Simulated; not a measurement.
# CuB: a trial structure relaxed

The task: take a trial cell of CuB to zero force and stress.

Program: an electronic-structure code. Level of theory: DFT PBE, scalar-relativistic, plane waves, PAW. These are calculated values, not measurements.

### 1 Starting point

It takes space group P-6m2 (No. 187, hexagonal). Conventional cell: a = 2.454 Å, b = 2.454 Å, c = 3.668 Å, α = 90.00°, β = 90.00°, γ = 120.00°. Around Cu (site symmetry -6m2) lie 6 B at 2.32 Å and 6 Cu at 2.45 Å. B (site symmetry -6m2) has 6 Cu at 2.32 Å as nearest neighbours.

Coordinates:

```xyz
2
Lattice="2.4541 0.0000 0.0000 -1.2271 2.1253 0.0000 0.0000 0.0000 3.6677" Properties=species:S:1:pos:R:3 pbc="T T T"
Cu    0.0000    1.4169    1.8339
B     0.0000    0.0000    0.0000
```

Recipe of the guess: close-packed layers stacked AB|A (P-6m2, No. 187). The dimensions are guesses.

### 2 Probe: one point on a coarse mesh

input.yaml

```yaml
crystal:
  lattice:
    - [2.4541127, 0.0, 0.0]
    - [-1.22705635, 2.12532395, 0.0]
    - [0.0, 0.0, 3.66770878]
  atoms:
    - { symbol: Cu, position: [0.33333333, 0.66666667, 0.5] }
    - { symbol: B, position: [0.0, 0.0, 0.0] }
basis:
  ecutwfc: 420
kpoints:
  mp_grid: { grid: [12, 12, 6] }
hamiltonian:
  xc: pbe
scf:
  occupations: { method: gaussian, width: 0.1 }
  lower_state_search: "off"
output:
  forces: true
  stress: true
  eigenvalues: true
```

Command:

```bash
> dft run input.yaml --threads 1 --pin off --max-ram 2048MiB --backend cpu --events-out ev --progress --plain --runs-dir out
```

What it wrote, cut to the lines that bear on the results:

```text
Warning: RAYON_NUM_THREADS=1 ignored (pool sized by the plan → 1); use --threads N
[...]
Pseudopotentials: kind: paw
Pseudopotential: Cu, paw, valence charge 19, recommended cutoff 420 eV (normal), Cu.paw
Pseudopotential: B, paw, valence charge 3, recommended cutoff 420 eV (normal), B.paw
Functional definition: PBE
[...]
Crystal: 2 atoms, lattice volume = 19.130 Å³
Basis set: ecut = 420 eV, 379 PW (Γ), exchange–correlation on 36×36×50 points (8 copies of the dense FFT grid, shifted against one another)
Bands: 15, of which v1, the nominal top of the filled ones, is band 11 counted from 1 (10 counted from 0)
Symmetry: 12 space group operations
Space group: P-6m2 (ITA 187), of the structure as read, at distance tolerance 2.7e-5 Å
k-points: 76 of 864 (time reversal used)
[...]
SCF iter   1: F=—  HF=-6779.439917 eV  |F-HF|=—  |Δ(HF+E_count)|=         —  Δρ=5.82e-3  dr2=3.23e-3  ethr=1.77e-3  ⟨swp⟩=4.2  Hψ=4968  notcnv=0
[...]
SCF iter   6: F=-6779.439630 eV  HF=-6779.439630 eV  |F-HF|=1.09e-8  |Δ(HF+E_count)|=   8.11e-9  Δρ=9.94e-6  dr2=1.04e-8  ethr=4.55e-10  ⟨swp⟩=4.2  Hψ=3902  notcnv=0
[...]
SCF converged after 6 iterations
Free energy (F): -6779.439630 eV
[...]
E sigma→0 (E₀):  -6779.438252 eV
Entropy (-TS):   -0.002756 eV (-1.378 meV/atom)
Fermi energy:    15.075161 eV
[...]
--- Forces (eV/Å), atoms counted from 1 ---
  atom   1  Cu    -0.00000000    -0.00000000     0.00000000
  atom   2  B      0.00000000     0.00000000     0.00000000
[...]
--- Stress (GPa, compression-positive) ---
       -0.768964       0.000000       0.000000
       -0.000000      -0.768964       0.000000
        0.000000       0.000000     -25.882043
  P = ⅓ Tr σ = -9.1400 GPa (-91.400 kbar)
--- Band table (eV; the first three rows and the last of 76) ---
  k-point 0: bands = ["-98.7652", "-56.2048", "-56.0200", "-56.0200", "1.8605", "9.0929", "10.9177", "10.9666", "10.9666", "11.8435", "11.8435", "16.8633", "23.2974", "23.2974", "33.9708"]
[...]
```

Wall time 1.6 s (1 thread of Arm Neoverse V2, shared host); peak memory 0.29 GiB.

The probe gives pressure -9.1 GPa, largest force 0.00 eV/Å, gap on this mesh none (metal). A guess like this is first relaxed loosely on the coarse mesh.

### 3 Rough relaxation on the coarse mesh

input.yaml, as its differences from that of step 2:

```diff
@@ -21 +21,6 @@
   eigenvalues: true
+relax:
+  adjacent_minimum: "off"
+  f_tol: 0.04
+  max_steps: 70
+  cell: { stress_tol: 0.4 }
```

Command:

```bash
> dft run input.yaml --threads 1 --pin off --max-ram 2048MiB --backend cpu --events-out ev --progress --plain --runs-dir out
```

What it wrote:

```text
Warning: RAYON_NUM_THREADS=1 ignored (pool sized by the plan → 1); use --threads N
Engine: dft, aarch64-unknown-linux-gnu
[... 4 set-up lines as earlier in the session ...]
  parameter kappa = 0.804
  parameter beta = 0.06672455060314922
  exchange = pbe_x(kappa = kappa, mu = beta*pi^2/3)
  correlation = pbe_c(beta = beta)
Crystal: 2 atoms, lattice volume = 19.130 Å³
Basis set: ecut = 420 eV, 379 PW (Γ), exchange–correlation on 36×36×50 points (8 copies of the dense FFT grid, shifted against one another)
Bands: 15, of which v1, the nominal top of the filled ones, is band 11 counted from 1 (10 counted from 0)
[... 2 set-up lines as earlier in the session ...]
k-points: 76 of 864 (time reversal used)
Non-local potential: Cu, projectors of the file, l = 0: 3, l = 1: 2, l = 2: 3, l = 3: 1
Non-local potential: B, projectors of the file, l = 0: 2, l = 1: 2, l = 2: 1
PAW form: soft (Blöchl's): semilocal exchange-correlation on the pseudo side does not see the compensation charge
PAW one-centre angular grid: Cu, 590 points (default); XC on 64 Gauss nodes
PAW one-centre angular grid: B, 110 points (default); XC on 64 Gauss nodes
Initial density: superposition of atomic densities (neutral atoms: chi_scale 0, normalization atom), corrected by the library's trained network
Initial wavefunctions: pseudopotential atomic-orbital guess
Functional: x = pbe(κ = 0.804, μ = 0.2195149727645171), c = pbe(β = 0.06672455060314922)
SCF iter   1: F=—  HF=-6779.439917 eV  |F-HF|=—  |Δ(HF+E_count)|=         —  Δρ=5.82e-3  dr2=3.23e-3  ethr=1.77e-3  ⟨swp⟩=4.2  Hψ=4968  notcnv=0
preconditioner: auto → none  [metal: Δε(μ)=0.092 eV  Ē_g=10.679 eV  σ=0.100 eV  W_gap=0.47  n_scr=2 (ndim 8)  ℏωp=31.8 eV  f_vac=0.000  D(μ)=0.56/eV (n_scr^D=2)  sad-step TF]
SCF iter   2: F=—  HF=-6779.439682 eV  |F-HF|=—  |Δ(HF+E_count)|=   2.35e-4  Δρ=1.99e-3  dr2=4.24e-4  ethr=1.47e-5  ⟨swp⟩=2.1  Hψ=2139  notcnv=0
SCF iter   3: F=—  HF=-6779.439628 eV  |F-HF|=—  |Δ(HF+E_count)|=   5.40e-5  Δρ=7.83e-4  dr2=5.74e-5  ethr=1.93e-6  ⟨swp⟩=1.6  Hψ=1393  notcnv=0
SCF iter   4: F=—  HF=-6779.439629 eV  |F-HF|=—  |Δ(HF+E_count)|=   1.12e-6  Δρ=5.89e-5  dr2=2.14e-7  ethr=2.61e-7  ⟨swp⟩=2.2  Hψ=1653  notcnv=0
SCF iter   5: F=—  HF=-6779.439630 eV  |F-HF|=—  |Δ(HF+E_count)|=   6.67e-7  Δρ=3.21e-5  dr2=1.06e-7  ethr=9.75e-10  ⟨swp⟩=2.0  Hψ=1904  notcnv=0
SCF iter   6: F=-6779.439630 eV  HF=-6779.439630 eV  |F-HF|=1.09e-8  |Δ(HF+E_count)|=   8.07e-9  Δρ=9.92e-6  dr2=1.04e-8  ethr=4.55e-10  ⟨swp⟩=4.2  Hψ=3899  notcnv=0
SCF 1 converged in 6 iterations: F = -6779.439630 eV  dr2 = 1.04e-8
relax step   1: F+E_penalty+E_count = -6779.43962970 eV  Δ(F+E_penalty+E_count) = +0.000e0 eV  max|allowed force component| = 2.961e-16 eV/Å  Δτ_max = 0.0000 Å  P = -9.140 GPa  Ω = 19.130 Å³  (6 SCF iters, dr2 threshold 1.00e-7 eV, accepted)
Crystal: 2 atoms, lattice volume = 18.554 Å³
Basis set: ecut = 420 eV, 341 PW (Γ), exchange–correlation on 36×36×50 points (8 copies of the dense FFT grid, shifted against one another)
Initial density: handed on by an earlier stage of this run
Initial wavefunctions: those handed on with the density
iter 1 solved again at ethr=5.47e-4 eV; its pass at ethr=3.10e-3 eV (dr2=1.20e-1 eV) is discarded
SCF iter   1: F=—  HF=-6779.574363 eV  |F-HF|=—  |Δ(HF+E_count)|=         —  Δρ=2.76e-2  dr2=1.20e-1  ethr=5.47e-4  ⟨swp⟩=1.0  Hψ=7259  notcnv=0
preconditioner: auto → none  [insulator: Δε(μ)=0.119 eV  Ē_g=10.896 eV  σ=0.100 eV  W_gap=0.58  n_scr=2 (ndim 8)  ℏωp=32.3 eV  f_vac=0.000  D(μ)=0.51/eV (n_scr^D=2)  ε∞_Penn≈9.8]
SCF iter   2: F=—  HF=-6779.555616 eV  |F-HF|=—  |Δ(HF+E_count)|=   1.87e-2  Δρ=4.25e-3  dr2=5.13e-3  ethr=5.47e-4  ⟨swp⟩=2.6  Hψ=1721  notcnv=0
SCF iter   3: F=—  HF=-6779.553912 eV  |F-HF|=—  |Δ(HF+E_count)|=   1.70e-3  Δρ=3.04e-3  dr2=1.23e-3  ethr=2.33e-5  ⟨swp⟩=2.1  Hψ=1984  notcnv=0
SCF iter   4: F=—  HF=-6779.553701 eV  |F-HF|=—  |Δ(HF+E_count)|=   2.11e-4  Δρ=2.53e-4  dr2=4.34e-6  ethr=5.58e-6  ⟨swp⟩=2.3  Hψ=1616  notcnv=0
SCF iter   5: F=—  HF=-6779.553701 eV  |F-HF|=—  |Δ(HF+E_count)|=   9.35e-8  Δρ=6.32e-5  dr2=2.12e-7  ethr=1.97e-8  ⟨swp⟩=2.2  Hψ=1806  notcnv=0
SCF iter   6: F=-6779.553701 eV  HF=-6779.553701 eV  |F-HF|=1.46e-8  |Δ(HF+E_count)|=   2.45e-7  Δρ=8.07e-6  dr2=7.90e-9  ethr=9.09e-10  ⟨swp⟩=5.2  Hψ=5194  notcnv=0
SCF 2 converged in 6 iterations: F = -6779.553701 eV  dr2 = 7.90e-9
relax step   2: F+E_penalty+E_count = -6779.55370087 eV  Δ(F+E_penalty+E_count) = -1.141e-1 eV  max|allowed force component| = 3.886e-16 eV/Å  Δτ_max = 0.0000 Å  P = -4.731 GPa  Ω = 18.554 Å³  energy of the carried Pulay correction = +6.174e-4 eV  (6 SCF iters, dr2 threshold 2.00e-7 eV, accepted)
Crystal: 2 atoms, lattice volume = 18.044 Å³
iter 1 solved again at ethr=7.36e-4 eV; its pass at ethr=3.10e-3 eV (dr2=1.62e-1 eV) is discarded
SCF iter   1: F=—  HF=-6779.652177 eV  |F-HF|=—  |Δ(HF+E_count)|=         —  Δρ=3.25e-2  dr2=1.62e-1  ethr=7.36e-4  ⟨swp⟩=1.1  Hψ=8102  notcnv=0
preconditioner: auto → none  [insulator: Δε(μ)=0.137 eV  Ē_g=11.301 eV  σ=0.100 eV  W_gap=0.58  n_scr=2 (ndim 8)  ℏωp=32.7 eV  f_vac=0.000  D(μ)=0.40/eV (n_scr^D=2)  ε∞_Penn≈9.4]
SCF iter   2: F=—  HF=-6779.626078 eV  |F-HF|=—  |Δ(HF+E_count)|=   2.61e-2  Δρ=5.34e-3  dr2=7.83e-3  ethr=7.35e-4  ⟨swp⟩=2.6  Hψ=1722  notcnv=0
SCF iter   3: F=—  HF=-6779.623755 eV  |F-HF|=—  |Δ(HF+E_count)|=   2.32e-3  Δρ=3.38e-3  dr2=1.55e-3  ethr=3.56e-5  ⟨swp⟩=2.1  Hψ=2156  notcnv=0
SCF iter   4: F=—  HF=-6779.623495 eV  |F-HF|=—  |Δ(HF+E_count)|=   2.60e-4  Δρ=3.40e-4  dr2=6.39e-6  ethr=7.02e-6  ⟨swp⟩=2.2  Hψ=1631  notcnv=0
SCF iter   5: F=—  HF=-6779.623503 eV  |F-HF|=—  |Δ(HF+E_count)|=   8.23e-6  Δρ=7.00e-5  dr2=2.29e-7  ethr=2.91e-8  ⟨swp⟩=2.0  Hψ=1898  notcnv=0
SCF iter   6: F=-6779.623503 eV  HF=-6779.623503 eV  |F-HF|=1.40e-8  |Δ(HF+E_count)|=   2.22e-7  Δρ=8.82e-6  dr2=6.41e-9  ethr=9.09e-10  ⟨swp⟩=7.0  Hψ=6318  notcnv=0
SCF 3 converged in 6 iterations: F = -6779.623503 eV  dr2 = 6.41e-9
relax step   3: F+E_penalty+E_count = -6779.62350296 eV  Δ(F+E_penalty+E_count) = -6.980e-2 eV  max|allowed force component| = 4.071e-16 eV/Å  Δτ_max = 0.0000 Å  P = +0.773 GPa  Ω = 18.044 Å³  energy of the carried Pulay correction = +1.169e-3 eV  (6 SCF iters, dr2 threshold 2.00e-7 eV, accepted)
Crystal: 2 atoms, lattice volume = 18.364 Å³
Basis set: ecut = 420 eV, 365 PW (Γ), exchange–correlation on 36×36×50 points (8 copies of the dense FFT grid, shifted against one another)
iter 1 solved again at ethr=4.51e-5 eV; its pass at ethr=3.10e-3 eV (dr2=9.92e-3 eV) is discarded
SCF iter   1: F=—  HF=-6779.639399 eV  |F-HF|=—  |Δ(HF+E_count)|=         —  Δρ=8.07e-3  dr2=1.00e-2  ethr=4.51e-5  ⟨swp⟩=2.0  Hψ=8964  notcnv=0
preconditioner: auto → none  [metal: Δε(μ)=0.033 eV  Ē_g=11.444 eV  σ=0.100 eV  W_gap=0.19  n_scr=2 (ndim 8)  ℏωp=32.4 eV  f_vac=0.000  D(μ)=0.34/eV (n_scr^D=0)]
SCF iter   2: F=—  HF=-6779.637455 eV  |F-HF|=—  |Δ(HF+E_count)|=   1.94e-3  Δρ=2.59e-3  dr2=1.01e-3  ethr=4.51e-5  ⟨swp⟩=1.6  Hψ=1332  notcnv=0
SCF iter   3: F=—  HF=-6779.637352 eV  |F-HF|=—  |Δ(HF+E_count)|=   1.03e-4  Δρ=1.09e-3  dr2=1.09e-4  ethr=4.58e-6  ⟨swp⟩=2.0  Hψ=1643  notcnv=0
SCF iter   4: F=—  HF=-6779.637340 eV  |F-HF|=—  |Δ(HF+E_count)|=   1.22e-5  Δρ=1.43e-4  dr2=2.05e-6  ethr=4.93e-7  ⟨swp⟩=2.3  Hψ=1839  notcnv=0
iter 5 did not close the SCF: its close was put off for the readings that it lacked (scf_convergence_deferred on its scf_iter line)
SCF iter   5: F=-6779.637341 eV  HF=-6779.637341 eV  |F-HF|=3.31e-8  |Δ(HF+E_count)|=   1.23e-6  Δρ=2.38e-5  dr2=3.30e-8  ethr=9.33e-9  ⟨swp⟩=2.2  Hψ=1922  notcnv=0
SCF iter   6: F=-6779.637341 eV  HF=-6779.637341 eV  |F-HF|=1.36e-9  |Δ(HF+E_count)|=   5.93e-8  Δρ=7.64e-6  dr2=4.46e-9  ethr=1.50e-10  ⟨swp⟩=4.3  Hψ=6249  notcnv=0
SCF 4 converged in 6 iterations: F = -6779.637341 eV  dr2 = 4.46e-9
relax step   4: F+E_penalty+E_count = -6779.63734142 eV  Δ(F+E_penalty+E_count) = -1.384e-2 eV  max|allowed force component| = 3.238e-17 eV/Å  Δτ_max = 0.0000 Å  P = -1.229 GPa  Ω = 18.364 Å³  energy of the carried Pulay correction = +7.440e-4 eV  (6 SCF iters, dr2 threshold 2.00e-7 eV, accepted)
Crystal: 2 atoms, lattice volume = 18.185 Å³
iter 1 solved again at ethr=1.03e-5 eV; its pass at ethr=3.10e-3 eV (dr2=2.27e-3 eV) is discarded
SCF iter   1: F=—  HF=-6779.638938 eV  |F-HF|=—  |Δ(HF+E_count)|=         —  Δρ=3.95e-3  dr2=2.11e-3  ethr=1.03e-5  ⟨swp⟩=2.1  Hψ=8028  notcnv=0
preconditioner: auto → none  [metal: Δε(μ)=0.108 eV  Ē_g=11.532 eV  σ=0.100 eV  W_gap=0.49  n_scr=2 (ndim 8)  ℏωp=32.6 eV  f_vac=0.000  D(μ)=0.40/eV (n_scr^D=2)]
SCF iter   2: F=—  HF=-6779.638597 eV  |F-HF|=—  |Δ(HF+E_count)|=   3.41e-4  Δρ=5.40e-4  dr2=4.62e-5  ethr=9.61e-6  ⟨swp⟩=2.3  Hψ=1567  notcnv=0
SCF iter   3: F=—  HF=-6779.638574 eV  |F-HF|=—  |Δ(HF+E_count)|=   2.26e-5  Δρ=3.25e-4  dr2=1.66e-5  ethr=2.10e-7  ⟨swp⟩=2.0  Hψ=1663  notcnv=0
SCF iter   4: F=—  HF=-6779.638572 eV  |F-HF|=—  |Δ(HF+E_count)|=   2.35e-6  Δρ=4.32e-5  dr2=7.58e-8  ethr=7.54e-8  ⟨swp⟩=2.3  Hψ=1675  notcnv=0
iter 5 did not close the SCF: its close was put off for the readings that it lacked (scf_convergence_deferred on its scf_iter line)
SCF iter   5: F=-6779.638572 eV  HF=-6779.638572 eV  |F-HF|=4.12e-8  |Δ(HF+E_count)|=   2.67e-7  Δρ=2.13e-5  dr2=3.37e-8  ethr=3.44e-10  ⟨swp⟩=2.4  Hψ=2010  notcnv=0
SCF iter   6: F=-6779.638572 eV  HF=-6779.638572 eV  |F-HF|=1.33e-9  |Δ(HF+E_count)|=   9.21e-9  Δρ=2.77e-6  dr2=6.23e-10  ethr=1.53e-10  ⟨swp⟩=3.1  Hψ=4995  notcnv=0
SCF 5 converged in 6 iterations: F = -6779.638572 eV  dr2 = 6.23e-10
relax step   5: F+E_penalty+E_count = -6779.63857204 eV  Δ(F+E_penalty+E_count) = -1.231e-3 eV  max|allowed force component| = 2.591e-16 eV/Å  Δτ_max = 0.0000 Å  P = +0.445 GPa  Ω = 18.185 Å³  energy of the carried Pulay correction = +9.605e-4 eV  (6 SCF iters, dr2 threshold 2.00e-7 eV, accepted)
Crystal: 2 atoms, lattice volume = 18.220 Å³
iter 1 solved again at ethr=2.95e-6 eV; its pass at ethr=3.10e-3 eV (dr2=6.48e-4 eV) is discarded
SCF iter   1: F=—  HF=-6779.638860 eV  |F-HF|=—  |Δ(HF+E_count)|=         —  Δρ=2.04e-3  dr2=6.55e-4  ethr=2.95e-6  ⟨swp⟩=2.0  Hψ=7032  notcnv=0
preconditioner: auto → none  [metal: Δε(μ)=0.034 eV  Ē_g=11.544 eV  σ=0.100 eV  W_gap=0.19  n_scr=2 (ndim 8)  ℏωp=32.5 eV  f_vac=0.000  D(μ)=0.46/eV (n_scr^D=2)]
SCF iter   2: F=—  HF=-6779.638752 eV  |F-HF|=—  |Δ(HF+E_count)|=   1.09e-4  Δρ=3.57e-4  dr2=3.23e-5  ethr=2.95e-6  ⟨swp⟩=1.7  Hψ=1380  notcnv=0
SCF iter   3: F=—  HF=-6779.638748 eV  |F-HF|=—  |Δ(HF+E_count)|=   3.98e-6  Δρ=1.68e-4  dr2=4.02e-6  ethr=1.47e-7  ⟨swp⟩=2.0  Hψ=1644  notcnv=0
iter 4 did not close the SCF: its close was put off for the readings that it lacked (scf_convergence_deferred on its scf_iter line)
SCF iter   4: F=-6779.638747 eV  HF=-6779.638747 eV  |F-HF|=3.52e-8  |Δ(HF+E_count)|=   5.52e-7  Δρ=2.56e-5  dr2=3.47e-8  ethr=1.83e-8  ⟨swp⟩=2.2  Hψ=1591  notcnv=0
iter 5 did not close the SCF: its close was put off for the readings that it lacked (scf_convergence_deferred on its scf_iter line)
SCF iter   5: F=-6779.638747 eV  HF=-6779.638747 eV  |F-HF|=4.71e-10  |Δ(HF+E_count)|=   3.86e-8  Δρ=3.01e-6  dr2=4.60e-10  ethr=1.58e-10  ⟨swp⟩=2.0  Hψ=1953  notcnv=0
SCF iter   6: F=-6779.638747 eV  HF=-6779.638747 eV  |F-HF|=2.00e-11  |Δ(HF+E_count)|=  5.97e-10  Δρ=3.42e-7  dr2=7.75e-12  ethr=2.09e-12  ⟨swp⟩=2.1  Hψ=3806  notcnv=0
SCF 6 converged in 6 iterations: F = -6779.638747 eV  dr2 = 7.75e-12
relax step   6: F+E_penalty+E_count = -6779.63874723 eV  Δ(F+E_penalty+E_count) = -1.752e-4 eV  max|allowed force component| = 2.961e-16 eV/Å  Δτ_max = 0.0000 Å  P = -0.086 GPa  Ω = 18.220 Å³  energy of the carried Pulay correction = +9.220e-4 eV  (6 SCF iters, dr2 threshold 2.00e-7 eV, accepted)
Basis set: ecut = 420 eV, 365 PW (Γ), exchange–correlation on 36×36×48 points (8 copies of the dense FFT grid, shifted against one another)
Initial wavefunctions: pseudopotential atomic-orbital guess (no wavefunctions were taken with the density)
iter 1 solved again at ethr=3.63e-8 eV; its pass at ethr=3.10e-3 eV (dr2=7.99e-6 eV) is discarded
SCF iter   1: F=—  HF=-6779.638102 eV  |F-HF|=—  |Δ(HF+E_count)|=         —  Δρ=1.07e-3  dr2=7.27e-6  ethr=3.63e-8  ⟨swp⟩=3.0  Hψ=8187  notcnv=0
preconditioner: auto → none  [metal: Δε(μ)=0.028 eV  Ē_g=11.530 eV  σ=0.100 eV  W_gap=0.15  n_scr=2 (ndim 8)  ℏωp=32.5 eV  f_vac=0.000  D(μ)=0.45/eV (n_scr^D=2)]
SCF iter   2: F=—  HF=-6779.638402 eV  |F-HF|=—  |Δ(HF+E_count)|=   3.00e-4  Δρ=5.55e-4  dr2=3.68e-6  ethr=3.30e-8  ⟨swp⟩=2.2  Hψ=1663  notcnv=0
SCF iter   3: F=—  HF=-6779.638505 eV  |F-HF|=—  |Δ(HF+E_count)|=   1.03e-4  Δρ=1.19e-4  dr2=1.05e-6  ethr=1.67e-8  ⟨swp⟩=2.4  Hψ=1686  notcnv=0
SCF iter   4: F=—  HF=-6779.638503 eV  |F-HF|=—  |Δ(HF+E_count)|=   2.60e-6  Δρ=1.87e-5  dr2=5.64e-9  ethr=4.79e-9  ⟨swp⟩=2.1  Hψ=1649  notcnv=0
iter 5 did not close the SCF: its close was put off for the readings that it lacked (scf_convergence_deferred on its scf_iter line)
SCF iter   5: F=-6779.638503 eV  HF=-6779.638503 eV  |F-HF|=5.55e-11  |Δ(HF+E_count)|=   1.12e-7  Δρ=1.07e-6  dr2=7.84e-11  ethr=2.56e-11  ⟨swp⟩=2.7  Hψ=1855  notcnv=0
SCF iter   6: F=-6779.638503 eV  HF=-6779.638503 eV  |F-HF|=9.09e-13  |Δ(HF+E_count)|=  2.00e-11  Δρ=9.46e-8  dr2=4.56e-13  ethr=1.00e-12  ⟨swp⟩=2.1  Hψ=3611  notcnv=0
SCF 7 converged in 6 iterations: F = -6779.638503 eV  dr2 = 4.56e-13
relax step   7: F+E_penalty+E_count = -6779.63850262 eV  Δ(F+E_penalty+E_count) = +2.446e-4 eV  max|allowed force component| = 3.701e-16 eV/Å  Δτ_max = 0.0000 Å  P = -0.081 GPa  Ω = 18.220 Å³  stress off target by 1.08e-1 GPa  SCF on the basis re-selected at this cell (its energy is not comparable with the rows above)  (6 SCF iters)
basis re-selected at this cell: Δ(F+E_penalty+E_count) = +2.446e-4 eV, ΔP = +0.005 GPa vs the last step (what re-selecting the basis moved, of the pressure what is left beyond the Pulay correction that the steps carried, after the strain that the cell walked since its last selection, with what the two solves' SCF thresholds leave and, on support functions, any second-order correction that the steps lacked; it is no measure of the basis error at this ecutwfc). The dense FFT grid was sized anew with the basis: this SCF ran on 18×18×24 points, the steps before it on 18×18×25, so part of this shift can come from that change (see relax.cell in the input reference). This SCF's stress stands 1.08e-1 GPa from its target on what of the cell is left free (relax.cell.stress_tol is 4.00e-1 GPa) and its largest allowed force component is 3.70e-16 eV/Å (relax.f_tol is 4.00e-2 eV/Å): within both
SCF converged after 6 iterations
Free energy (F): -6779.638503 eV
Harris-Foulkes:  -6779.638503 eV  (|F-HF|=9.09e-13)
Internal energy: -6779.636241 eV  (E = F + TS)
E sigma→0 (E₀):  -6779.637372 eV
Entropy (-TS):   -0.002262 eV (-1.131 meV/atom)
Fermi energy:    15.939568 eV
--- Per-component energies (eV) ---
  E_band       = -378.345286
  E_kinetic    = 343.254661
  E_local      = -4667.289978  (includes V_loc(G=0)·N_el)
  E_nonlocal   = 395.055258
  E_hartree    = 2073.288144
  E_xc         = -121.804931
  E_vxc        = -154.007296  (∫ρ·V_xc dr)
  E_paw        = -1734.584266  (= ΣΔE_a)
  E_vpaw       = -441.934411  (= ΣTr[D̂ρ^β])
  E_aug_tail   = 0.000219  (compensation charges beyond the density's cutoff)
  E_ewald      = -3067.555349
  E_smearing   = -0.002262  (= −TS)
  E_closure    = -0.000000  (closes the sum)
  Σ components = -6779.638503   (vs F -6779.638503, Δ=0.00e0)
--- Forces (eV/Å), atoms counted from 1 ---
  atom   1  Cu    -0.00000000     0.00000000     0.00000000
  atom   2  B      0.00000000    -0.00000000    -0.00000000
  max |Σ_I F_I| component: 7.40e-17 eV/Å
--- Stress (GPa, compression-positive) ---
       -0.108377       0.000000       0.000000
        0.000000      -0.108377      -0.000000
        0.000000      -0.000000      -0.026282
  P = ⅓ Tr σ = -0.0810 GPa (-0.810 kbar)
--- Band table (eV; the first three rows and the last of 76) ---
  k-point 0: bands = ["-98.3371", "-55.8102", "-55.5865", "-55.5865", "2.3949", "10.0979", "11.4004", "11.4004", "12.1215", "12.1215", "13.5267", "21.2185", "22.8711", "22.8711", "33.0769"]
  k-point 1: bands = ["-98.3371", "-55.8111", "-55.5864", "-55.5864", "2.7648", "9.6526", "11.4255", "11.4255", "12.0724", "12.0724", "12.5337", "22.9298", "22.9298", "23.1014", "33.0689"]
  k-point 2: bands = ["-98.3370", "-55.8129", "-55.5863", "-55.5863", "3.8258", "7.9948", "11.4789", "11.4789", "11.7071", "11.9733", "11.9733", "23.0396", "23.0396", "26.5319", "33.4363"]
  k-point 75: bands = ["-98.3271", "-55.8023", "-55.6433", "-55.6423", "9.2344", "9.5913", "10.1802", "11.3697", "12.0968", "12.9342", "16.0571", "16.5312", "16.5870", "19.7250", "21.3207"]
--- Relaxed structure (6 steps of the walk, 6 accepted, 1 SCFs on fresh bases) ---
  F+E_penalty+E_count = -6779.63850262 eV   max|allowed force component| = 3.701e-16 eV/Å   (the final SCF, on the basis selected at the relaxed cell)
  cell:  # Å, volume = 18.2199 Å³
    - [2.5592415442479086, 1.1671645827632283e-17, -7.893695540324754e-33]
    - [-1.2796207721239543, 2.2163681917392055, -3.195388957244812e-33]
    - [-1.1797248099105782e-32, -1.1973326428943182e-32, 3.212130250719681]
  atoms:
    - { symbol: Cu, position: [0.3333333333333333, 0.6666666666666666, 0.49999999999999994] }
    - { symbol: B, position: [-1.850371700815422e-17, -9.251858607474683e-18, -9.495567745759799e-66] }
```

Run time: 15 s. Hardware: 1 thread of Arm Neoverse V2, shared host; peak memory 0.32 GiB.

Relaxation path:

| step | energy from step 1 (eV/cell) | largest force component (eV/Å) | pressure (GPa) | volume (Å³) |
| --- | --- | --- | --- | --- |
| 1 | 0.0000 | 0.0000 | -9.14 | 19.13 |
| 2 | -0.1141 | 0.0000 | -4.73 | 18.55 |
| 3 | -0.1839 | 0.0000 | 0.77 | 18.04 |
| 4 | -0.1977 | 0.0000 | -1.23 | 18.36 |
| 5 | -0.1989 | 0.0000 | 0.44 | 18.18 |
| 6 | -0.1991 | 0.0000 | -0.09 | 18.22 |
| 7 | -0.1989 | 0.0000 | -0.08 | 18.22 |

Step 1 is the start. Step 7 repeats the geometry before it on a plane-wave basis chosen anew for that cell, so its energy need not be comparable with the rows above.

|  | before | after | change |
| --- | --- | --- | --- |
| a (Å) | 2.454 | 2.559 | +4.3 % |
| b (Å) | 2.454 | 2.559 | +4.3 % |
| c (Å) | 3.668 | 3.212 | -12.4 % |
| volume (Å³/atom) | 9.56 | 9.11 | -4.8 % |
| shortest distance (Å) | 2.317 | 2.182 | -5.8 % |
| space group (0.01 Å) | P-6m2 | P-6m2 | same |

Forces and stress were held to the start's 12 operations: a distortion of lower symmetry was not tested.

(Part 1 of 2 ends here.)
